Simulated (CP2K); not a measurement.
**PM6 run of CH4BClS (SMILES CB(S)Cl)**

Aim: the energy change on altering one bond length of CH4BClS at PM6, from 2 runs. 

The calculation is run with CP2K 2026.2.

2 further runs of the same task are left out: 2 set aside as unsound or not needed.

**1. The system as given**

CH4BClS has 8 atoms, charge 0, and is taken as a singlet. SMILES: `CB(S)Cl`. The shape is that of a GFN2-xTB optimisation. This is one conformer, not always the lowest.

Bond lengths: C1–B2 1.583 Å, B2–S3 1.795 Å, B2–Cl4 1.720 Å, C1–H5 1.088 Å, C1–H6 1.087 Å, C1–H7 1.091 Å, S3–H8 1.328 Å. Angles: C1–B2–S3 121.9°, C1–B2–Cl4 120.6°, S3–B2–Cl4 117.5°, B2–C1–H5 113.2°, B2–C1–H6 112.2°, B2–C1–H7 110.0°, B2–S3–H8 97.6°, H5–C1–H6 108.0°, H5–C1–H7 106.6°, H6–C1–H7 106.4°.

**2. Energy and gradient at PM6**

Contents of molecule.inp:

```
&GLOBAL
  PROJECT_NAME molecule
  RUN_TYPE ENERGY_FORCE
  PRINT_LEVEL MEDIUM
&END GLOBAL
&FORCE_EVAL
  METHOD QS
  &DFT
    CHARGE 0
    MULTIPLICITY 1
    ! Quickstep
    &QS
      METHOD PM6
      EPS_DEFAULT 1.0E-10
      &SE
        &COULOMB
          CUTOFF [angstrom] 50
          RC_RANGE [angstrom] 0
        &END COULOMB
        &EXCHANGE
          CUTOFF [angstrom] 50
          RC_RANGE [angstrom] 0
        &END EXCHANGE
      &END SE
    &END QS
    &POISSON
      PERIODIC NONE
      POISSON_SOLVER ANALYTIC
    &END POISSON
    &SCF
      SCF_GUESS ATOMIC
      EPS_SCF 1.0E-07
      MAX_SCF 100
      ADDED_MOS 2
      &DIAGONALIZATION
        ALGORITHM STANDARD
      &END DIAGONALIZATION
      &MIXING
        METHOD DIRECT_P_MIXING
        ALPHA 0.4
      &END MIXING
    &END SCF
    &PRINT
      &MOMENTS
        PERIODIC F
        REFERENCE COM
        MAX_MOMENT 1
      &END MOMENTS
      &MO ON
        ENERGIES T
        OCCUPATION_NUMBERS T
        NDIGITS 6
        &EACH
          QS_SCF 0
        &END EACH
        ADD_LAST NUMERIC
      &END MO
      &HIRSHFELD OFF
      &END HIRSHFELD
    &END PRINT
  &END DFT
  &SUBSYS
    &CELL
      ABC [angstrom] 10 11.6 11.4
      PERIODIC NONE
    &END CELL
    &COORD
      C      5.085175     6.897490     5.914690
      B      4.851665     5.403060     5.448320
      S      5.430545     4.006370     6.415560
      Cl     3.984655     5.061650     4.002780
      H      6.015345     7.035360     6.462670
      H      5.081675     7.593630     5.080180
      H      4.280965     7.211050     6.581210
      H      6.000335     4.695790     7.397220
    &END COORD
  &END SUBSYS
  &PRINT
    &FORCES ON
    &END FORCES
  &END PRINT
&END FORCE_EVAL
```

Run with:

```bash
$ OMP_NUM_THREADS=1 cp2k.psmp -i molecule.inp -o molecule.out
```

The program printed:

```text
CP2K| version string:                                       CP2K version 2026.2
[...]
 GLOBAL| Method name                                                        CP2K
[...]
 GLOBAL| Run type                                                   ENERGY_FORCE
[...]
                             - Atoms:                                          8
[...]
                             - Spherical basis functions:                     30
[...]
 Number of electrons:                                                         24
[...]
     1 P_Mix/Diag. 0.40E+00    0.0     0.71135079       -19.8301057343 -1.98E+01
[...]
    25 DIIS/Diag.  0.69E-07    0.0     0.00000008       -24.3698447505 -5.68E-14
  *** SCF run converged in    25 steps ***
  Core-core repulsion energy [eV]:                           1229.96241391976241
  Core Hamiltonian energy [eV]:                             -1029.81892246066786
  Two-electron integral energy [eV]:                        -1726.56138297786174
  Electronic energy [eV]:                                   -1893.09961394959896
  Total energy [eV]:                                         -663.13720002983632
  Atomic reference energy [eV]:                               660.84741826134700
  Heat of formation [kcal/mol]:                               -52.80362618047847
[...]
 SE_DIPOLE| Moment [Debye]         -0.64715579      -1.75362250      -1.32238413
 SE_DIPOLE| Derivative [a.u.]       0.00000000       0.00000000       0.00000000
 ENERGY| Total FORCE_EVAL ( QS ) energy [hartree]            -24.369844750474208
 FORCES| Atomic forces [hartree/bohr]
 FORCES|   Atom     x               y               z               |f|
 FORCES|      1 -9.92438227E-04 -1.06075406E-02 -1.23484960E-03   1.07251902E-02
 FORCES|      2  7.77324431E-03  1.27792450E-02  1.51639248E-02   2.12996959E-02
 FORCES|      3 -4.89231839E-03 -2.59319989E-03 -8.79114612E-03   1.03895965E-02
 FORCES|      4 -6.76698536E-03 -1.02847310E-03 -1.17591672E-02   1.36061700E-02
 FORCES|      5  2.20100665E-03 -1.22989731E-03 -5.10269572E-04   2.57244100E-03
 FORCES|      6  2.23485853E-04  4.90305508E-05 -4.20534997E-03   4.21156958E-03
 FORCES|      7 -3.47067362E-03 -1.60618913E-03  1.12080401E-03   3.98517509E-03
 FORCES|      8  5.92467878E-03  4.23702449E-03  1.02160536E-02   1.25467903E-02
 FORCES| Sum    -3.12250226E-16  3.40005801E-16  1.52655666E-16
 FORCES| Total atomic force                                       4.86217956E-16
[...]
```

It took 0.28 s on 1 thread of Arm Neoverse V1, shared host.

**3. The distorted shape**

Contents of qs.inp:

```
&GLOBAL
  PROJECT qs
  RUN_TYPE ENERGY_FORCE
  PRINT_LEVEL MEDIUM
&END GLOBAL

&FORCE_EVAL
  METHOD Quickstep
  &DFT
    CHARGE 0
    MULTIPLICITY 1
    # Quickstep
    &QS
      METHOD PM6
      EPS_DEFAULT 1.0E-10
      &SE
        &COULOMB
          CUTOFF [angstrom] 50
          RC_RANGE [angstrom] 0
        &END COULOMB
        &EXCHANGE
          CUTOFF [angstrom] 50
          RC_RANGE [angstrom] 0
        &END EXCHANGE
      &END SE
    &END QS
    # isolated system
    &POISSON
      PERIODIC NONE
      POISSON_SOLVER ANALYTIC
    &END POISSON
    # SCF settings
    &SCF
      SCF_GUESS ATOMIC
      EPS_SCF 1.0E-07
      MAX_SCF 100
      ADDED_MOS 2
      &DIAGONALIZATION
        ALGORITHM STANDARD
      &END DIAGONALIZATION
      &MIXING
        METHOD DIRECT_P_MIXING
        ALPHA 0.4
      &END MIXING
    &END SCF
    # extra output
    &PRINT
      &MOMENTS
        PERIODIC F
        REFERENCE COM
        MAX_MOMENT 1
      &END MOMENTS
      &MO ON
        ENERGIES T
        OCCUPATION_NUMBERS T
        NDIGITS 6
        &EACH
          QS_SCF 0
        &END EACH
        ADD_LAST NUMERIC
      &END MO
      &HIRSHFELD OFF
      &END HIRSHFELD
    &END PRINT
  &END DFT
  # structure
  &SUBSYS
    &CELL
      ABC [angstrom] 10.3 11.6 11.9
      PERIODIC NONE
    &END CELL
    &COORD
      C      5.386906     6.897490     6.417666
      B      5.153396     5.403060     5.951296
      S      5.732276     4.006370     6.918536
      Cl     3.982924     4.942154     3.999804
      H      6.317076     7.035360     6.965646
      H      5.383406     7.593630     5.583156
      H      4.582696     7.211050     7.084186
      H      6.302066     4.695790     7.900196
    &END COORD
  &END SUBSYS
  # extra output
  &PRINT
    &FORCES ON
    &END FORCES
  &END PRINT
&END FORCE_EVAL
```

Run with:

```bash
$ OMP_NUM_THREADS=1 cp2k.psmp -i qs.inp > qs.out 2>&1
```

The program printed:

```text
CP2K| version string:                                       CP2K version 2026.2
[...]
 GLOBAL| Method name                                                        CP2K
[...]
 GLOBAL| Run type                                                   ENERGY_FORCE
[...]
                             - Atoms:                                          8
[...]
                             - Spherical basis functions:                     30
[...]
 Number of electrons:                                                         24
[...]
     1 P_Mix/Diag. 0.40E+00    0.0     0.70265694       -19.9530671494 -2.00E+01
[...]
    25 DIIS/Diag.  0.62E-07    0.0     0.00000007       -24.3073737812 -2.49E-14
  *** SCF run converged in    25 steps ***
  Core-core repulsion energy [eV]:                           1149.21541790085735
  Core Hamiltonian energy [eV]:                             -1037.89915777268857
  Two-electron integral energy [eV]:                        -1545.50707726626820
  Electronic energy [eV]:                                   -1810.65269640582255
  Total energy [eV]:                                         -661.43727850496532
  Atomic reference energy [eV]:                               660.84741826134700
  Heat of formation [kcal/mol]:                               -13.60250143981863
[...]
 SE_DIPOLE| Moment [Debye]         -2.78891534      -2.31081654      -4.87899340
 SE_DIPOLE| Derivative [a.u.]       0.00000000       0.00000000       0.00000000
 ENERGY| Total FORCE_EVAL ( QS ) energy [hartree]            -24.307373781197811
 FORCES| Atomic forces [hartree/bohr]
 FORCES|   Atom     x               y               z               |f|
 FORCES|      1 -7.74244448E-03 -1.71061977E-02 -1.13962592E-02   2.19645663E-02
 FORCES|      2 -2.13937220E-02  1.36931374E-03 -3.40919142E-02   4.02718882E-02
 FORCES|      3 -1.17556724E-02 -6.42476262E-03 -2.05022310E-02   2.44911185E-02
 FORCES|      4  3.75788865E-02  1.63927169E-02  6.25587559E-02   7.47963356E-02
 FORCES|      5  2.72681677E-03 -2.27894216E-03 -1.18994302E-03   3.74767548E-03
 FORCES|      6 -1.68066167E-04  1.53841810E-03 -5.23627717E-03   5.46018086E-03
 FORCES|      7 -4.41722247E-03 -9.82242460E-04  8.11742317E-04   4.59734491E-03
 FORCES|      8  5.17142428E-03  7.49169618E-03  9.04612648E-03   1.28336100E-02
 FORCES| Sum     1.38777878E-17  2.49800181E-16  4.71844785E-16
 FORCES| Total atomic force                                       5.34069494E-16
[...]
```

It took 0.28 s on 1 thread of Arm Neoverse V1, shared host.

**4. Summary of results**

Level: PM6.

| quantity | value |
| --- | --- |
| first shape: total energy | -24.36984 Eh |
| first shape: dipole moment | 2.29 D |
| first shape: HOMO energy | -9.68 eV |
| first shape: LUMO energy | -0.40 eV |
| first shape: HOMO–LUMO gap | 9.28 eV |
| first shape: heat of formation at this unrelaxed shape | -52.8 kcal/mol |
| first shape: largest force on an atom | 1.095 eV/Å |
| distorted shape: total energy | -24.30737 Eh |
| distorted shape: dipole moment | 6.08 D |
| distorted shape: HOMO energy | -10.22 eV |
| distorted shape: LUMO energy | -1.56 eV |
| distorted shape: HOMO–LUMO gap | 8.66 eV |
| distorted shape: heat of formation at this unrelaxed shape | -13.6 kcal/mol |
| distorted shape: largest force on an atom | 3.846 eV/Å |
| energy change with the B2–Cl4 bond stretched from 1.720 to 2.322 Å | 1.700 eV |

In words: With the B2–Cl4 bond stretched from 1.720 to 2.322 Å the energy rises by 1.70 eV (164 kJ/mol). The first shape isn't relaxed at this level, so the change isn't measured from a minimum. The largest force (first shape) is 1.10 eV/Å: the shape isn't a stationary point for this species at this level.
